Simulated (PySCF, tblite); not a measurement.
# 2-chloropyrazine (C₄H₃ClN₂): isotopologues and vibrational averages

How do isotopes change the rotational constants and shieldings of 2-chloropyrazine (C₄H₃ClN₂) (`Clc1cnccn1`)?

Computed with tblite 0.8.0 (tight binding) and PySCF 2.14.0 (DFT, with response routines of our own); each step states its level. Atoms count from 0 throughout.

## Step 1: The starting structure

10 atoms, charge 0, multiplicity 1; geometry from: force field or distance geometry start.

Bonds of the start (Å): C1–C2 1.35, C1–N6 1.35, C2–H7 1.09, C2–N3 1.42, C4–C5 1.37, C4–H8 1.07, C5–H9 1.08, C5–N6 1.38, Cl0–C1 1.79, N3–C4 1.40.

## Step 2: GFN2-xTB relaxation, lowest of a short conformer search

Job settings and geometry (Å):

```
{"job": {"xc": "GFN2-xTB", "basis": "xTB", "kind": "relax"}, "charge": 0, "multiplicity": 1}
Cl     2.881000    -1.043800     0.158300
C      1.199800    -0.437700     0.027700
C      1.009400     0.896100    -0.064400
N     -0.306800     1.405400    -0.188000
C     -1.349600     0.487700    -0.057900
C     -1.115400    -0.861400     0.045200
N      0.179700    -1.318900     0.117300
H      1.797800     1.652700    -0.116400
H     -2.359800     0.838700    -0.142500
H     -1.900600    -1.600300     0.130600
```

Started as:

```console
$ OMP_NUM_THREADS=1 python ens_run.py task.json out
```

The driver reads the study from task.json and runs its stages one after another.

The program printed:

```text
step      E/eV     max force
  0    -556.37354    4.502
  1    -556.76273    1.307
  2    -556.84504    0.947
  3    -556.92480    0.709
  4    -556.94458    0.360
  5    -556.95102    0.183
  6    -556.95408    0.146
  7    -556.95522    0.088
  8    -556.95578    0.074
  9    -556.95662    0.092
 10    -556.95735    0.089
 11    -556.95770    0.045
 12    -556.95780    0.021
 13    -556.95785    0.019
 14    -556.95788    0.020
 15    -556.95791    0.016
 16    -556.95794    0.017
 17    -556.95796    0.013
 18    -556.95797    0.012
 19    -556.95797    0.006
 20    -556.95798    0.006
 21    -556.95798    0.005
 22    -556.95798    0.003
```

Relaxing gained 0.584 eV and moved the atoms by 0.07 Å on average (rms).

## Step 3: Tight optimisation and Hessian

Job settings and geometry (Å):

```
{"job": {"xc": "PBE0", "basis": "pcSseg-1", "grid": 2, "temperatures": [300, 700], "kind": "geom"}, "charge": 0, "multiplicity": 1}
Cl     2.774830    -1.058714     0.144729
C      1.173942    -0.448691     0.057454
C      0.931374     0.919050    -0.079991
N     -0.304265     1.372739    -0.150267
C     -1.294819     0.492921    -0.084143
C     -1.043506    -0.864237     0.057118
N      0.194760    -1.329167     0.126120
H      1.730187     1.643947    -0.132806
H     -2.296224     0.892981    -0.145635
H     -1.830747    -1.602212     0.117310
```

The program printed:

```text
step   0  E = -19684.9595141 eV  max force = 0.61537
step   1  E = -19684.9785827 eV  max force = 0.14901
step   2  E = -19684.9793980 eV  max force = 0.01072
step   3  E = -19684.9794084 eV  max force = 0.00635
step   4  E = -19684.9794163 eV  max force = 0.00128
step   5  E = -19684.9794163 eV  max force = 0.00128
step   6  E = -19684.9794164 eV  max force = 0.00016
harmonic wavenumbers (cm-1): 171.5 311.6 425.0 442.2 498.9 623.8 772.6 792.4 868.4 957.8 997.9 1029.4 1085.7 1170.8 1202.1 1271.0 1315.8 1426.3 1495.9 1614.8 1627.3 3189.9 3202.8 3208.3
```

Run time: 11 min. Hardware: 1 thread of AMD EPYC 7B13, shared host; peak memory 0.68 GiB.

## Step 4: Displacements along the modes, parent

Job settings and geometry (Å):

```
{"job": {"xc": "PBE0", "basis": "pcSseg-1", "grid": 2, "temperatures": [300, 700], "kind": "vib", "mass_numbers": [35, 12, 12, 14, 12, 12, 14, 1, 1, 1]}, "charge": 0, "multiplicity": 1}
Cl     2.798944    -1.031682     0.146865
C      1.163876    -0.454914     0.058426
C      0.930551     0.915830    -0.081015
N     -0.305396     1.384684    -0.151121
C     -1.295174     0.494831    -0.082690
C     -1.043951    -0.862895     0.055799
N      0.198026    -1.341436     0.127001
H      1.753990     1.625334    -0.134891
H     -2.312377     0.878543    -0.140107
H     -1.852958    -1.589676     0.111622
```

The program printed:

```text
mode    cm-1    km/mol   phi_rrr   E(+)/cm-1  E(-)/cm-1
  1    171.54     0.09       0.1      31.32      31.26
  2    311.56     0.04       5.0      56.44      55.82
  3    425.00    17.73       0.2      76.77      76.76
  4    442.19     8.65      50.7      81.43      77.81
  5    498.86     3.01      -0.0      89.94      89.93
  6    623.83     0.15       1.1     112.38     112.30
  7    772.62     4.53      -0.2     139.10     139.14
  8    792.38    19.51     -31.6     141.52     143.79
  9    868.35    25.41      -0.1     157.65     157.69
 10    957.84     0.12      -0.5     174.45     174.47
 11    997.88     0.01      -0.8     180.91     180.99
 12   1029.44    35.11     -37.7     183.94     186.65
 13   1085.74    10.69    -114.4     191.46     199.69
 14   1170.80   131.40      16.0     211.39     210.28
 15   1202.14    13.39      97.8     220.15     213.04
 16   1270.99     1.98     143.1     234.57     224.27
 17   1315.79     2.35      60.1     239.20     235.12
 18   1426.34    79.75     -22.4     256.25     257.72
 19   1495.93    30.95       9.8     269.82     269.04
 20   1614.77    32.76     -15.7     290.30     291.40
 21   1627.33     3.13    -132.2     288.32     297.81
 22   3189.92     0.35     358.8     589.92     564.15
 23   3202.85    10.28   -1321.6     532.87     627.76
 24   3208.32     8.56   -1171.2     537.41     621.64
```

It took 12 min on 1 thread of AMD EPYC 7B13, shared host; peak memory 0.71 GiB.

## Step 5: Displacements along the modes, 2H at atom 8

Changed since step 4:

```diff
@@ -1,2 +1,2 @@
-{"job": {"xc": "PBE0", "basis": "pcSseg-1", "grid": 2, "temperatures": [300, 700], "kind": "vib", "mass_numbers": [35, 12, 12, 14, 12, 12, 14, 1, 1, 1]}, "charge": 0, "multiplicity": 1}
+{"job": {"xc": "PBE0", "basis": "pcSseg-1", "grid": 2, "temperatures": [300, 700], "kind": "vib", "mass_numbers": [35, 12, 12, 14, 12, 12, 14, 1, 2, 1]}, "charge": 0, "multiplicity": 1}
 Cl     2.798944    -1.031682     0.146865
```

The program printed:

```text
mode    cm-1    km/mol   phi_rrr   E(+)/cm-1  E(-)/cm-1
  1    163.81     0.09      -0.1      29.83      29.89
  2    309.67     0.04      -4.9      55.49      56.09
  3    424.59    16.93      -0.2      76.69      76.70
  4    439.58     8.48      49.2      80.91      77.39
  5    488.36     4.75      -0.0      88.00      88.01
  6    619.53     0.20      -1.3     111.53     111.62
  7    676.44    10.06       0.6     122.76     122.69
  8    786.15    18.85      30.3     142.63     140.45
  9    805.94     1.80      -0.1     145.16     145.16
 10    910.61     5.91      12.8     164.70     163.86
 11    939.94     8.76      -0.3     171.12     171.15
 12    969.22     1.18      -0.9     176.52     176.59
 13   1030.71    28.35     -29.5     184.45     186.60
 14   1090.24    18.01     115.2     200.50     192.16
 15   1169.55   125.98     -16.5     210.04     211.19
 16   1267.55     1.60     -95.8     225.42     232.32
 17   1312.64     0.01      42.6     238.07     235.24
 18   1364.42    67.91      23.0     246.48     244.88
 19   1479.96    50.54      -0.8     266.56     266.63
 20   1611.57    35.99     -15.4     289.73     290.83
 21   1617.16     3.15    -128.9     286.63     295.85
 22   2368.77     6.37    1206.6     472.58     385.89
 23   3196.94    10.89    1849.1     647.01     514.28
 24   3204.11     1.26   -1871.3     514.82     649.15
```

It took 12 min on 1 thread of AMD EPYC 7B13, shared host; peak memory 0.73 GiB.

## Step 6: Vibrational averages by isotopologue

Job settings and geometry (Å):

```
{"job": {"xc": "PBE0", "basis": "pcSseg-1", "grid": 2, "temperatures": [300, 700], "kind": "iso"}, "charge": 0, "multiplicity": 1}
Cl     2.798944    -1.031682     0.146865
C      1.163876    -0.454914     0.058426
C      0.930551     0.915830    -0.081015
N     -0.305396     1.384684    -0.151121
C     -1.295174     0.494831    -0.082690
C     -1.043951    -0.862895     0.055799
N      0.198026    -1.341436     0.127001
H      1.753990     1.625334    -0.134891
H     -2.312377     0.878543    -0.140107
H     -1.852958    -1.589676     0.111622
```

The program printed:

```text
parent
  Be/MHz 6109.483 1664.883 1308.348
  B0/MHz 6071.199 1656.327 1301.138
  ZPE/cm-1 14851.2
  <sigma>(0 K)/ppm 642.415 21.716 30.401 -132.053 33.554 32.561 -106.368 22.325 22.482 22.632
2H at atom 8
  Be/MHz 6109.471 1606.395 1271.953
  B0/MHz 6070.524 1598.212 1265.001
  ZPE/cm-1 14123.7
  <sigma>(0 K)/ppm 642.352 21.684 30.412 -131.689 33.945 32.656 -106.415 22.324 22.567 22.628
```

Rotational constants (MHz) at equilibrium and in the ground state:

```csv
isotopologue,Be,B0,zero-point change (cm⁻¹)
parent,"6109.5, 1664.9, 1308.3","6071.2, 1656.3, 1301.1",0.0
2H at atom 8,"6109.5, 1606.4, 1272.0","6070.5, 1598.2, 1265.0",-727.5
```

Shieldings of the first species (ppm): at equilibrium, the vibrational parts at 0 K, and the averages:

```csv
atom,equilibrium,anharmonic,harmonic,0 K,300 K,700 K
Cl0,656.74,-4.13,-10.19,642.42,638.88,627.85
C1,24.12,-1.18,-1.22,21.72,21.60,20.78
C2,33.53,-0.99,-2.14,30.40,30.44,30.01
N3,-124.13,-2.41,-5.51,-132.05,-131.87,-133.23
C4,37.13,-1.08,-2.49,33.55,33.59,33.10
C5,35.99,-1.17,-2.26,32.56,32.60,32.16
N6,-99.84,-2.54,-3.99,-106.37,-106.52,-108.26
H7,22.72,-0.11,-0.29,22.32,22.33,22.30
H8,22.88,-0.10,-0.30,22.48,22.49,22.45
H9,23.04,-0.12,-0.29,22.63,22.63,22.60
```

Isotope effects on the shieldings at 0 K (ppb; positive means more shielded):

```csv
atom,2H at atom 8
Cl0,-63
C1,-32
C2,11
N3,364
C4,391
C5,95
N6,-46
H7,0
H8,85
H9,-4
```

## Step 7: Summary of results

```
                   quantity                       value
                point group                          Cs
    B0 of the first species  6071.2, 1656.3, 1301.1 MHz
          zero-point energy                  14851 cm⁻¹
zero-point change of σ(Cl0)                  -14.32 ppm
```

In words: Zero-point motion changes the shielding of Cl0 most, by -14.32 ppm. The largest secondary isotope effect is 391 ppb on C4, 1 bond from the change (2H at atom 8). The job flags a low mode; perturbation theory is less sure for low modes.
